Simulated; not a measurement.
# GeH2SO (SMILES [OH][Ge][SH]) at HF/3-21G

Aim: the energy change on altering one bond length of GeH2SO at HF/3-21G, from 2 runs. 

The results are computed with an electronic-structure code.

50 further runs of the same task are left out: 50 set aside as unsound or not needed. Runs told in other sessions of the task aren't counted.

### Step 1. Starting point

The species is GeH2SO (5 atoms), meant as a singlet with charge 0. As SMILES, `[OH][Ge][SH]`. The shape is that of a PBE0-D4/def2-TZVP optimisation. This is one conformer, not always the lowest.

Bond lengths: O1–Ge2 1.782 Å, Ge2–S3 2.260 Å, O1–H4 0.961 Å, S3–H5 1.343 Å. Angles: O1–Ge2–S3 97.9°, Ge2–O1–H4 117.4°, Ge2–S3–H5 93.6°.

### Step 2. The energy at HF/3-21G

File job.yaml:

```yaml
crystal:
  periodic: [false, false, false]
  atoms:
    - symbol: O
      position_ang: [-1.346000, -1.001300, 0.399800]
    - symbol: Ge
      position_ang: [-0.897400, 0.628900, -0.164200]
    - symbol: S
      position_ang: [1.343300, 0.336500, -0.206300]
    - symbol: H
      position_ang: [-0.632500, -1.625200, 0.561400]
    - symbol: H
      position_ang: [1.582700, 1.587400, -0.632100]
basis:
  gaussian: {orbitals: 3-21G-spherical.json}
hamiltonian: {xc: hf}
accuracy: high
output: {orbitals: {seedname: orbitals}}
```

The basis set 3-21G is read from a file made from the Basis Set Exchange's data (not shown).

Run with:

```sh
$ dft run job.yaml --threads 1 --pin off --max-ram 2610MiB --events-out events.jsonl --progress --plain --runs-dir runs
```

Log:

```text
Warning: RAYON_NUM_THREADS=1 ignored (pool sized by the plan → 1); use --threads N
Functional definition: HF
  name "HF"
  exchange = exact_x
  correlation = 0
877 factors; integrals over basis functions are off by at most 4.6e-9 eV
mean field evaluation 1: about -69020.7171 eV, gradient 3.4e1 eV
mean field evaluation 2: about -69020.8836 eV, gradient 3.4e1 eV
mean field evaluation 4: about -69023.3448 eV, gradient 1.9e0 eV
mean field evaluation 8: about -69023.3714 eV, gradient 2.3e-1 eV
mean field evaluation 16: about -69023.3720 eV, gradient 7.6e-8 eV
mean field -69023.37195835 eV, -2536.5621337476 hartree, gradient 7.6e-8 eV, S^2 0.000000; 0 other end points of the search recorded, 0 dependent functions left out
reference -69023.37195835 eV, -2536.5621337476 hartree; 29, 29 occupied and 19, 19 virtual orbitals, 877 factors
Total energy: -69023.37195835 eV, -2536.5621337476 hartree
```

Wall time 0.56 s (1 thread of Arm Neoverse V2, shared host); peak memory 0.1 GiB.

### Step 3. The distorted shape at the same level

File molecule.yaml:

```yaml
crystal:
  periodic: [false, false, false]
  atoms:
    - {symbol: O, position_ang: [-1.916824, -0.502159, 0.270515]}
    - {symbol: Ge, position_ang: [-1.468224, 1.128041, -0.293485]}
    - {symbol: S, position_ang: [0.772476, 0.835641, -0.335585]}
    - {symbol: H, position_ang: [-0.632500, -1.625200, 0.561400]}
    - {symbol: H, position_ang: [1.011876, 2.086541, -0.761385]}
basis:
  gaussian: {orbitals: 3-21G-spherical.json}
hamiltonian: {xc: hf}
accuracy: high
output: {orbitals: {seedname: orbitals}}
```

The basis set 3-21G is read from a file made from the Basis Set Exchange's data (not shown).

Run with:

```sh
$ dft run molecule.yaml --threads 1 --pin off --max-ram 2610MiB --events-out events.jsonl --progress --plain --runs-dir runs
```

Log:

```text
Warning: RAYON_NUM_THREADS=1 ignored (pool sized by the plan → 1); use --threads N
Functional definition: HF
  name "HF"
  exchange = exact_x
  correlation = 0
878 factors; integrals over basis functions are off by at most 4.5e-9 eV
mean field evaluation 1: about -69014.3110 eV, gradient 4.1e1 eV
mean field evaluation 2: about -69014.4839 eV, gradient 4.2e1 eV
mean field evaluation 4: about -69018.9308 eV, gradient 3.4e0 eV
mean field evaluation 8: about -69019.0309 eV, gradient 6.1e-1 eV
mean field evaluation 16: about -69019.0352 eV, gradient 8.0e-9 eV
mean field -69019.03515321 eV, -2536.4027590983 hartree, gradient 1.3e-8 eV, S^2 0.000000; 0 other end points of the search recorded, 0 dependent functions left out
reference -69019.03515321 eV, -2536.4027590983 hartree; 29, 29 occupied and 19, 19 virtual orbitals, 878 factors
Total energy: -69019.03515321 eV, -2536.4027590983 hartree
```

Wall time 0.6 s (1 thread of Arm Neoverse V2, shared host); peak memory 0.1 GiB.

### Step 4. What came out

At HF/3-21G:

| quantity | value |
| --- | --- |
| first shape: total energy | -2536.56213 Eh |
| first shape: HOMO energy | -9.60 eV |
| first shape: LUMO energy | 0.89 eV |
| first shape: HOMO–LUMO gap | 10.49 eV |
| distorted shape: total energy | -2536.40276 Eh |
| distorted shape: HOMO energy | -9.43 eV |
| distorted shape: LUMO energy | 0.56 eV |
| distorted shape: HOMO–LUMO gap | 9.99 eV |
| energy change with the O1–H4 bond stretched from 0.961 to 1.731 Å | 4.337 eV |

**Reading.** One bond (distorted shape) is far stretched, which a spin-restricted single reference describes badly; a broken-symmetry solution may lie lower. With the O1–H4 bond stretched from 0.961 to 1.731 Å the energy rises by 4.34 eV (100 kcal/mol). The first shape isn't relaxed at this level, so the change isn't measured from a minimum. A restricted reference can't describe the breaking bond well at this length.
